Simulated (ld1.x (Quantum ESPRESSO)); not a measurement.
**Pseudopotential generation for La: PAW, PBE**

Task: generate the file, and judge it by its errors in other configurations, its logarithmic derivatives, its ghosts and its cutoff.

Method: ld1.x (Quantum ESPRESSO) 7.5, PBE, scalar-relativistic.

### Step 1. Starting point

Typed settings, in words:

- element: lanthanum (La, Z = 57)
- type: PAW
- frozen core: [Kr]
- valence charge: 21
- reference configuration: 4d10 4f0 5s2 5p6 5d1 6s2 6p0
- partial waves: 5s (bound): rcut 2.05, rcutus 2.25 bohr; 6s (bound): rcut 2.05, rcutus 2.25 bohr; 5p (bound): rcut 2.35, rcutus 3.58 bohr; 6p (bound, empty): rcut 2.35, rcutus 3.58 bohr; 4d (bound): rcut 1.10, rcutus 1.45 bohr; 5d (bound): rcut 1.10, rcutus 1.45 bohr; 4f (bound, empty): rcut 1.70, rcutus 2.05 bohr; 4f channel at 0.6 Ry: rcut 1.70, rcutus 2.05 bohr
- local potential: all-electron potential smoothed inside 2.45 bohr (lloc = -2)
- core correction: Bessel-smoothed model core inside 0.65 bohr
- augmentation charge: BG, radius 1.10 bohr

The nodes and maxima of the atom's own shells, from an earlier all-electron run, set the scale for the radii.

All-electron outer shells of the reference configuration (PBE, scalar-relativistic, ld1.x):

| shell | level (eV) | outermost node (bohr) | outermost maximum (bohr) |
| --- | --- | --- | --- |
| 4s | -266.46 | 0.34 | 0.61 |
| 4p | -200.00 | 0.34 | 0.63 |
| 4d | -103.85 | 0.32 | 0.68 |
| 5s | -38.92 | 0.77 | 1.41 |
| 5p | -22.40 | 0.83 | 1.58 |
| 4f | -4.35 | – | 0.75 |
| 6s | -3.68 | 1.86 | 3.84 |
| 5d | -3.09 | 0.95 | 2.21 |
| 6p | -1.35 | 2.21 | 4.93 |

### Step 2. The generation run

La.in reads:

```
 &input
   title='La', zed=57., rel=1, dft='PBE', iswitch=3,
   config='[Xe] 4f0 5d1 6s2 6p0',
   nld=4, rlderiv=3.90, eminld=-10.0, emaxld=5.0, deld=0.04
 /
 &inputp
   pseudotype=3, lpaw=.true., tm=.true., lloc=-2, rcloc=2.45,
   nlcc=.true., new_core_ps=.true., rcore=0.65,
   which_augfun='BG', rmatch_augfun=1.10,
   file_pseudopw='La.UPF', file_wfcaegen='ae.wfc', file_wfcncgen='nc.wfc', file_beta='beta', file_chi='chi', file_wfcusgen='us.wfc'
 /
8
5S  1  0   2.00   0.00  2.05  2.25  0.0
6S  2  0   2.00   0.00  2.05  2.25  0.0
5P  2  1   6.00   0.00  2.35  3.58  0.0
6P  3  1   0.00   0.00  2.35  3.58  0.0
4D  3  2  10.00   0.00  1.10  1.45  0.0
5D  4  2   1.00   0.00  1.10  1.45  0.0
4F  4  3   0.00   0.00  1.70  2.05  0.0
4F  4  3   0.00   0.60  1.70  2.05  0.0
 &test
   configts(1)='4d10 4f0 5s2 5p6 5d1 6s2 6p0'
 /
```

The run is started by

```bash
$ ld1.x < La.in > La.out
```

Output in La.out (without the banner and most projector matrices):

```text
     Program LD1 v.7.5
     --------------------------- All-electron run ----------------------------

     La
     scalar relativistic calculation

     atomic number is 57.00
     dft =PBE   lsd =0 sic =0 latt =0  beta=0.20 tr2=1.0E-14
     Exchange-correlation= PBE
                           (   1   4   3   4   0   0   0)
     mesh =1253 r(mesh) = 100.17801 a.u. xmin = -7.00 dx = 0.01250
     1 Ry =  13.60569312 eV, c = 137.03599908

     n l     nl                  e(Ry)          e(Ha)          e(eV)
     1 0     1S 1( 2.00)     -2848.2624     -1424.1312    -38752.5841
     2 0     2S 1( 2.00)      -453.4136      -226.7068     -6169.0067
     2 1     2P 1( 6.00)      -406.3601      -203.1801     -5528.8112
     3 0     3S 1( 2.00)       -96.9800       -48.4900     -1319.4804
     3 1     3P 1( 6.00)       -81.9569       -40.9784     -1115.0800
     4 0     4S 1( 2.00)       -19.5843        -9.7922      -266.4581
     4 1     4P 1( 6.00)       -14.6996        -7.3498      -199.9978
     3 2     3D 1(10.00)       -60.3798       -30.1899      -821.5086
     5 0     5S 1( 2.00)        -2.8608        -1.4304       -38.9238
     5 1     5P 1( 6.00)        -1.6464        -0.8232       -22.4001
     4 2     4D 1(10.00)        -7.6327        -3.8164      -103.8486
     4 3     4F 1( 0.00)        -0.3194        -0.1597        -4.3451
     5 2     5D 1( 1.00)        -0.2271        -0.1136        -3.0902
     6 0     6S 1( 2.00)        -0.2704        -0.1352        -3.6794
     6 1     6P 1( 0.00)        -0.0994        -0.0497        -1.3518

     final scf error:  7.1E-15 reached in  24 iterations

     Etot =  -16986.577802 Ry,   -8493.288901 Ha, -231114.164786 eV

     Ekin =   17968.644727 Ry,    8984.322364 Ha,  244475.865997 eV
     Encl =  -41108.807198 Ry,  -20554.403599 Ha, -559313.815392 eV
     Eh   =    6559.768131 Ry,    3279.884065 Ha,   89250.192146 eV
     Exc  =    -406.183462 Ry,    -203.091731 Ha,   -5526.407536 eV

     normalization and overlap integrals

     s(1S/1S) =  1.000000  <r> =   0.0251  <r2> =    0.0009  r(max) =   0.0161
     s(2S/2S) =  1.000000  <r> =   0.1074  <r2> =    0.0136  r(max) =   0.0914
     s(2P/2P) =  1.000000  <r> =   0.0942  <r2> =    0.0108  r(max) =   0.0729
     s(3S/3S) =  1.000000  <r> =   0.2852  <r2> =    0.0929  r(max) =   0.2610
     s(3P/3P) =  1.000000  <r> =   0.2832  <r2> =    0.0930  r(max) =   0.2546
     s(4S/4S) =  1.000000  <r> =   0.6542  <r2> =    0.4827  r(max) =   0.6108
     s(4P/4P) =  1.000000  <r> =   0.6931  <r2> =    0.5459  r(max) =   0.6341
     s(3D/3D) =  1.000000  <r> =   0.2600  <r2> =    0.0797  r(max) =   0.2111
     s(5S/5S) =  1.000000  <r> =   1.5570  <r2> =    2.7222  r(max) =   1.4112
     s(5P/5P) =  1.000000  <r> =   1.8039  <r2> =    3.6867  r(max) =   1.5792
     s(4D/4D) =  1.000000  <r> =   0.7675  <r2> =    0.6831  r(max) =   0.6750
     s(4F/4F) =  1.000000  <r> =   1.1808  <r2> =    1.8762  r(max) =   0.7460
     s(5D/5D) =  1.000000  <r> =   3.0007  <r2> =   10.8668  r(max) =   2.2132
     s(6S/6S) =  1.000000  <r> =   4.4227  <r2> =   22.1303  r(max) =   3.8361
     s(6P/6P) =  1.000000  <r> =   5.9851  <r2> =   41.0268  r(max) =   4.9256

     ------------------------ End of All-electron run ------------------------

     --------------------- Generating PAW atomic setup --------------------

      Generating local potential from pseudized AE potential:
      Matching radius rcloc =   2.4500
      Enforcing V''(0)=0 (lloc=-2)

      Local pseudo, rcloc= 2.477 Estimated cut-off energy=     5.25 Ry

      Computing core charge for nlcc:

       r > 0.65 : true rho core
      Core charge pseudized with two Bessel functions
      Integrated core pseudo-charge :  11.53
      Wfc-us  5S rcutus= 2.241  Estimated cut-off energy=    10.71 Ry
      Wfc-us  6S rcutus= 2.241  Estimated cut-off energy=    20.74 Ry
      Wfc-us  5P rcutus= 3.604  Estimated cut-off energy=     6.87 Ry
      Wfc-us  6P rcutus= 3.604  Estimated cut-off energy=    12.88 Ry
      Wfc-us  4D rcutus= 1.465  Estimated cut-off energy=    58.12 Ry
      Wfc-us  5D rcutus= 1.465  Estimated cut-off energy=    47.61 Ry
      Wfc-us  4F rcutus= 2.028  Estimated cut-off energy=    38.84 Ry
      Wfc-us  4F rcutus= 2.028  Estimated cut-off energy=    65.06 Ry

     Required augmentation: BG   radius:    1.100000
     Message from routine us2paw:
     WARNING: using Bloechl style augmentation functions is not a good idea, as analytical overlap are not implemented in pwscf: use BESSEL or GAUSS instead.
     Message from routine us2paw:
     WARNING: using Bloechl style augmentation functions is not a good idea, as analytical overlap are not implemented in pwscf: use BESSEL or GAUSS instead.
     Message from routine us2paw:
     WARNING: using Bloechl style augmentation functions is not a good idea, as analytical overlap are not implemented in pwscf: use BESSEL or GAUSS instead.
     Message from routine us2paw:
     WARNING: using Bloechl style augmentation functions is not a good idea, as analytical overlap are not implemented in pwscf: use BESSEL or GAUSS instead.
     [... 1 repeated line left out ...]
     WARNING: using Bloechl style augmentation functions is not a good idea, as analytical overlap are not implemented in pwscf: use BESSEL or GAUSS instead.
     [... 1 repeated line left out ...]
     WARNING: using Bloechl style augmentation functions is not a good idea, as analytical overlap are not implemented in pwscf: use BESSEL or GAUSS instead.
     [... 1 repeated line left out ...]
     WARNING: using Bloechl style augmentation functions is not a good idea, as analytical overlap are not implemented in pwscf: use BESSEL or GAUSS instead.
     [... 1 repeated line left out ...]
     WARNING: using Bloechl style augmentation functions is not a good idea, as analytical overlap are not implemented in pwscf: use BESSEL or GAUSS instead.
     [... 1 repeated line left out ...]
     WARNING: using Bloechl style augmentation functions is not a good idea, as analytical overlap are not implemented in pwscf: use BESSEL or GAUSS instead.
     [... 1 repeated line left out ...]
     WARNING: using Bloechl style augmentation functions is not a good idea, as analytical overlap are not implemented in pwscf: use BESSEL or GAUSS instead.
     [... 1 repeated line left out ...]
     WARNING: using Bloechl style augmentation functions is not a good idea, as analytical overlap are not implemented in pwscf: use BESSEL or GAUSS instead.
     [... 1 repeated line left out ...]
     WARNING: using Bloechl style augmentation functions is not a good idea, as analytical overlap are not implemented in pwscf: use BESSEL or GAUSS instead.
     [... 1 repeated line left out ...]
     WARNING: using Bloechl style augmentation functions is not a good idea, as analytical overlap are not implemented in pwscf: use BESSEL or GAUSS instead.
     [... 1 repeated line left out ...]
     WARNING: using Bloechl style augmentation functions is not a good idea, as analytical overlap are not implemented in pwscf: use BESSEL or GAUSS instead.
     [... 1 repeated line left out ...]
     WARNING: using Bloechl style augmentation functions is not a good idea, as analytical overlap are not implemented in pwscf: use BESSEL or GAUSS instead.
     [... 1 repeated line left out ...]
     WARNING: using Bloechl style augmentation functions is not a good idea, as analytical overlap are not implemented in pwscf: use BESSEL or GAUSS instead.
     [... 1 repeated line left out ...]
     WARNING: using Bloechl style augmentation functions is not a good idea, as analytical overlap are not implemented in pwscf: use BESSEL or GAUSS instead.
     [... 1 repeated line left out ...]
     WARNING: using Bloechl style augmentation functions is not a good idea, as analytical overlap are not implemented in pwscf: use BESSEL or GAUSS instead.
     [... 1 repeated line left out ...]
     WARNING: using Bloechl style augmentation functions is not a good idea, as analytical overlap are not implemented in pwscf: use BESSEL or GAUSS instead.
     [... 1 repeated line left out ...]
     WARNING: using Bloechl style augmentation functions is not a good idea, as analytical overlap are not implemented in pwscf: use BESSEL or GAUSS instead.
     [... 1 repeated line left out ...]
     WARNING: using Bloechl style augmentation functions is not a good idea, as analytical overlap are not implemented in pwscf: use BESSEL or GAUSS instead.
     [... 1 repeated line left out ...]
     WARNING: using Bloechl style augmentation functions is not a good idea, as analytical overlap are not implemented in pwscf: use BESSEL or GAUSS instead.
     [... 1 repeated line left out ...]
     WARNING: using Bloechl style augmentation functions is not a good idea, as analytical overlap are not implemented in pwscf: use BESSEL or GAUSS instead.
     [... 1 repeated line left out ...]
     WARNING: using Bloechl style augmentation functions is not a good idea, as analytical overlap are not implemented in pwscf: use BESSEL or GAUSS instead.
     [... 1 repeated line left out ...]
     WARNING: using Bloechl style augmentation functions is not a good idea, as analytical overlap are not implemented in pwscf: use BESSEL or GAUSS instead.
     [... 1 repeated line left out ...]
     WARNING: using Bloechl style augmentation functions is not a good idea, as analytical overlap are not implemented in pwscf: use BESSEL or GAUSS instead.
     [... 1 repeated line left out ...]
     WARNING: using Bloechl style augmentation functions is not a good idea, as analytical overlap are not implemented in pwscf: use BESSEL or GAUSS instead.
     [... 1 repeated line left out ...]
     WARNING: using Bloechl style augmentation functions is not a good idea, as analytical overlap are not implemented in pwscf: use BESSEL or GAUSS instead.
     Gaussians generated with zeta:    26.733600

     Estimated PAW energy = -735.030303 Ryd

     The PAW screened D coefficients
     1.77373     0.62329     0.00000     0.00000     0.00000     0.00000
     0.00000     0.00000
     0.62329     0.19423     0.00000     0.00000     0.00000     0.00000
     0.00000     0.00000
     0.00000     0.00000    -1.12695     0.37742     0.00000     0.00000
     0.00000     0.00000
     0.00000     0.00000     0.37742     0.14035     0.00000     0.00000
     0.00000     0.00000
     0.00000     0.00000     0.00000     0.00000   -10.66368    -0.34389
     0.00000     0.00000
     0.00000     0.00000     0.00000     0.00000    -0.34389    -0.14223
     0.00000     0.00000
     0.00000     0.00000     0.00000     0.00000     0.00000     0.00000
    -1.63400    -1.61585
     0.00000     0.00000     0.00000     0.00000     0.00000     0.00000
    -1.61585    -3.71361

     The PAW descreened D coefficients (US)
   -33.81519   -11.89512     0.00000     0.00000     0.00000     0.00000
     0.00000     0.00000
   -11.89512    -4.38669     0.00000     0.00000     0.00000     0.00000
     0.00000     0.00000
     0.00000     0.00000    29.80748   -14.22919     0.00000     0.00000
     0.00000     0.00000
     0.00000     0.00000   -14.22919   -26.95248     0.00000     0.00000
     0.00000     0.00000
     0.00000     0.00000     0.00000     0.00000    18.05466     6.49233
     0.00000     0.00000
     0.00000     0.00000     0.00000     0.00000     6.49233     1.04016
     0.00000     0.00000
     0.00000     0.00000     0.00000     0.00000     0.00000     0.00000
    28.03380     8.90525
     0.00000     0.00000     0.00000     0.00000     0.00000     0.00000
     8.90525    -5.54020

     ------------------- End of pseudopotential generation -------------------

     [... the all-electron block is printed once more ...]


     Computing logarithmic derivative in   3.90875
     Computing logarithmic derivative in   3.90875
     Computing the partial wave expansion
     R is outside the sphere for l=    0 j= 0.00
     R is outside the sphere for l=    0 j= 0.00
     R is outside the sphere for l=    1 j= 0.00
     R is outside the sphere for l=    1 j= 0.00
     R is outside the sphere for l=    2 j= 0.00
     R is outside the sphere for l=    2 j= 0.00
     R is outside the sphere for l=    3 j= 0.00
     R is outside the sphere for l=    3 j= 0.00

     ---------------------- Testing the pseudopotential ----------------------

     La
     scalar relativistic calculation

     atomic number is 57.00   valence charge is 21.00
     dft = SLA  PW   PBX  PBC   lsd =0 sic =0 latt =0  beta=0.20 tr2=1.0E-14
     mesh =1253 r(mesh) = 100.17801 xmin = -7.00 dx = 0.01250

     n l     nl             e AE (Ry)        e PS (Ry)    De AE-PS (Ry)
     3 2     4D   1(10.00)       -7.63273       -7.63258       -0.00015
     4 3     4F   1( 0.00)       -0.31936       -0.31923       -0.00013
     1 0     5S   1( 2.00)       -2.86085       -2.86084       -0.00000
     2 1     5P   1( 6.00)       -1.64638       -1.64627       -0.00011
     4 2     5D   1( 1.00)       -0.22713       -0.22710       -0.00002
     2 0     6S   1( 2.00)       -0.27043       -0.27042       -0.00000
     3 1     6P   1( 0.00)       -0.09935       -0.09941        0.00005

     eps = 2.6E-16  iter = 16

     Etot =  -16986.577802 Ry,   -8493.288901 Ha, -231114.164786 eV
     Etotps =  -735.030295 Ry,    -367.515148 Ha,  -10000.596633 eV

     Ekin =     585.457766 Ry,     292.728883 Ha,    7965.558698 eV
     Encl =   -1202.925310 Ry,    -601.462655 Ha,  -16366.632615 eV
     Ehrt =     288.620913 Ry,     144.310456 Ha,    3926.887565 eV
     Ecxc =    -406.183664 Ry,    -203.091832 Ha,   -5526.410281 eV
     (Ecc =     -29.347700 Ry,     -14.673850 Ha,    -399.295801 eV)

     ---------------------- End of pseudopotential test ----------------------
```

Wall time 1.6 s (1 thread of Neoverse-V1, shared host). (Generation and the later configuration tests together.)

Partial waves on a coarse radial grid (AE all-electron, PS pseudo):

```csv
r (bohr),5d AE,5d PS
0.179,0.1731,-0.0009
0.358,-0.0923,-0.0046
0.537,-0.2710,-0.0046
0.716,-0.2210,0.0159
0.895,-0.0572,0.0738
1.074,0.1277,0.1733
1.253,0.2914,0.2985
1.432,0.4199,0.4200
1.611,0.5118,0.5118
1.790,0.5713,0.5713
1.969,0.6045,0.6045
2.148,0.6176,0.6176
2.327,0.6161,0.6161
2.506,0.6044,0.6044
2.685,0.5859,0.5859
2.864,0.5631,0.5631
3.043,0.5379,0.5379
3.222,0.5114,0.5114
3.401,0.4845,0.4845
3.580,0.4578,0.4578
3.759,0.4314,0.4314
3.938,0.4057,0.4057
4.117,0.3807,0.3807
4.296,0.3565,0.3565
4.475,0.3332,0.3332
4.654,0.3109,0.3109
```

### Step 3. Testing the new file in other configurations

La.test.in reads:

```
 &input
   title='La', zed=57., rel=1, dft='PBE', iswitch=2,
   config='[Xe] 4f0 5d1 6s2 6p0'
 /
 &test
   file_pseudo='La.UPF', nconf=8,
   configts(1)='4d10 4f0 5s2 5p6 5d1 6s2 6p0',
   configts(2)='4d10 4f0 5s2 5p6 5d1 6s1 6p0',
   configts(3)='4d10 4f0 5s2 5p6 5d1 6s0 6p0',
   configts(4)='4d10 4f0 5s2 5p6 5d0 6s0 6p0',
   configts(5)='4d10 4f0 5s1 5p6 5d1 6s2 6p0',
   configts(6)='4d10 4f0 5s2 5p6 5d1.5 6s1.5 6p0',
   configts(7)='4d10 4f0 5s2 5p6 5d2 6s1 6p0',
   configts(8)='4d10 4f0 5s2 5p6 5d1 6s1.5 6p0'
 /
```

The run is started by

```bash
$ ld1.x < La.test.in > La.test.out
```

La.test.out, the pseudopotential blocks:

```text
     ---------------------- Testing the pseudopotential ----------------------

     La
     scalar relativistic calculation

     atomic number is 57.00   valence charge is 21.00
     dft =SLA  PW   PBX  PBC   lsd =0 sic =0 latt =0  beta=0.20 tr2=1.0E-14
     mesh =1253 r(mesh) = 100.17801 xmin = -7.00 dx = 0.01250

     n l     nl             e AE (Ry)        e PS (Ry)    De AE-PS (Ry)
     3 2     4D   1(10.00)       -7.63273       -7.63258       -0.00015
     4 3     4F   1( 0.00)       -0.31936       -0.31923       -0.00013
     1 0     5S   1( 2.00)       -2.86085       -2.86084       -0.00000
     2 1     5P   1( 6.00)       -1.64638       -1.64627       -0.00011
     4 2     5D   1( 1.00)       -0.22713       -0.22710       -0.00002
     2 0     6S   1( 2.00)       -0.27043       -0.27042       -0.00000
     3 1     6P   1( 0.00)       -0.09935       -0.09941        0.00005

     eps = 2.9E-15  iter = 17

     Etot =  -16986.577802 Ry,   -8493.288901 Ha, -231114.164785 eV
     Etotps =  -735.030298 Ry,    -367.515149 Ha,  -10000.596669 eV

     Ekin =     585.457768 Ry,     292.728884 Ha,    7965.558725 eV
     Encl =   -1202.925315 Ry,    -601.462658 Ha,  -16366.632689 eV
     Ehrt =     288.620914 Ry,     144.310457 Ha,    3926.887578 eV
     Ecxc =    -406.183664 Ry,    -203.091832 Ha,   -5526.410283 eV
     (Ecc =     -29.347700 Ry,     -14.673850 Ha,    -399.295801 eV)

     ---------------------- End of pseudopotential test ----------------------
```

7 tests gave no usable energy difference (4d10 4f0 5s2 5p6 5d1 6s1 6p0; 4d10 4f0 5s2 5p6 5d1 6s0 6p0; 4d10 4f0 5s2 5p6 5d0 6s0 6p0; 4d10 4f0 5s1 5p6 5d1 6s2 6p0; others); the test run stopped with "negative rho".

### Step 4. Scattering by logarithmic derivatives

Taken from the files of the generation run. The phase is arctan(r·u′/u) with u = r·R, unwrapped, with energies in Ry. A pole is an energy at which the radial function vanishes at the test radius. The pseudo phase is shifted by a multiple of π to meet the all-electron one at the reference energy. Levels narrower than the energy grid can be missing from the poles. Left out: p, where the overlap operator is not positive , so their phases aren't trusted. The last column is the largest difference on the grid between −1 and +1 Ry.

| channel | radius (bohr) | reference (Ry) | poles AE | poles PS | window around the reference with phases within 0.05 rad (Ry) | largest difference near zero (rad) |
| --- | --- | --- | --- | --- | --- | --- |
| s | 3.91 | -0.27 | -2.86, 0.86 | -2.86, 0.85, 4.72 | below 2.4 | 0.001 |
| d | 3.91 | -0.23 | 0.05, 3.03 | 0.06, 3.20 | below 1.1 | 0.010 |
| f | 3.91 | -0.32 | -0.29, 1.87 | -0.29, 1.87 | below 3.0 | 0.000 |

Phases (rad) along the scan:

```csv
E (Ry),d AE,d PS,f AE,f PS
-10.00,1.489,1.489,1.491,1.491
-9.52,1.487,1.487,1.489,1.489
-9.04,1.485,1.485,1.487,1.487
-8.56,1.483,1.483,1.485,1.485
-8.08,1.480,1.480,1.482,1.482
-7.60,1.477,1.477,1.480,1.480
-7.12,1.474,1.474,1.477,1.477
-6.64,1.470,1.470,1.474,1.474
-6.16,1.466,1.466,1.470,1.470
-5.68,1.462,1.462,1.466,1.466
-5.20,1.457,1.457,1.462,1.462
-4.72,1.451,1.451,1.457,1.457
-4.24,1.444,1.444,1.451,1.451
-3.76,1.436,1.436,1.444,1.444
-3.28,1.426,1.426,1.436,1.436
-2.80,1.413,1.413,1.426,1.426
-2.32,1.396,1.396,1.413,1.413
-1.84,1.371,1.371,1.397,1.397
-1.36,1.330,1.331,1.373,1.373
-0.88,1.240,1.241,1.336,1.336
-0.40,0.601,0.602,1.193,1.193
0.08,-1.591,-1.590,-1.938,-1.938
0.56,-1.818,-1.814,-2.362,-2.362
1.04,-2.216,-2.182,-4.136,-4.135
1.52,-3.969,-3.865,-4.601,-4.600
2.00,-4.500,-4.472,-4.744,-4.743
2.48,-4.634,-4.616,-4.864,-4.859
2.96,-4.704,-4.686,-5.137,-5.103
3.44,-4.757,-4.735,-7.052,-6.848
3.92,-4.814,-4.780,-7.649,-7.616
4.40,-4.906,-4.835,-7.770,-7.751
4.88,-5.188,-4.928,-7.830,-7.813
```

### Step 5. Plane-wave convergence, by spherical Bessel functions

This step uses the generator's waves and projectors in a separate script. Basis: spherical Bessel functions vanishing at 20 bohr, q² up to the cutoff; potential fixed at the reference.

No cutoffs are read. The overlap operator is not positive in p (lowest eigenvalue -235.250), so the test is not defined there. The ghost test is not conclusive.

### Step 6. Outcome

| quantity | value |
| --- | --- |
| cutoffs | not determined |
| bound ghosts | not determined |
| configuration tests | no usable energy difference |
| largest phase difference near zero energy, channels read | 0.010 rad |
| lowest eigenvalue of the overlap (Bessel basis) | -235.250 (p) |

**Reading.** The overlap operator is not positive definite in p, so a plane-wave run would break down once the basis is large enough. The test run broke off, so later configurations gave nothing; no test gave an energy difference. No cutoffs are read. Ghosts could not be judged. Near zero energy the phases of the channels with partial waves that could be evaluated agree within 0.010 rad.
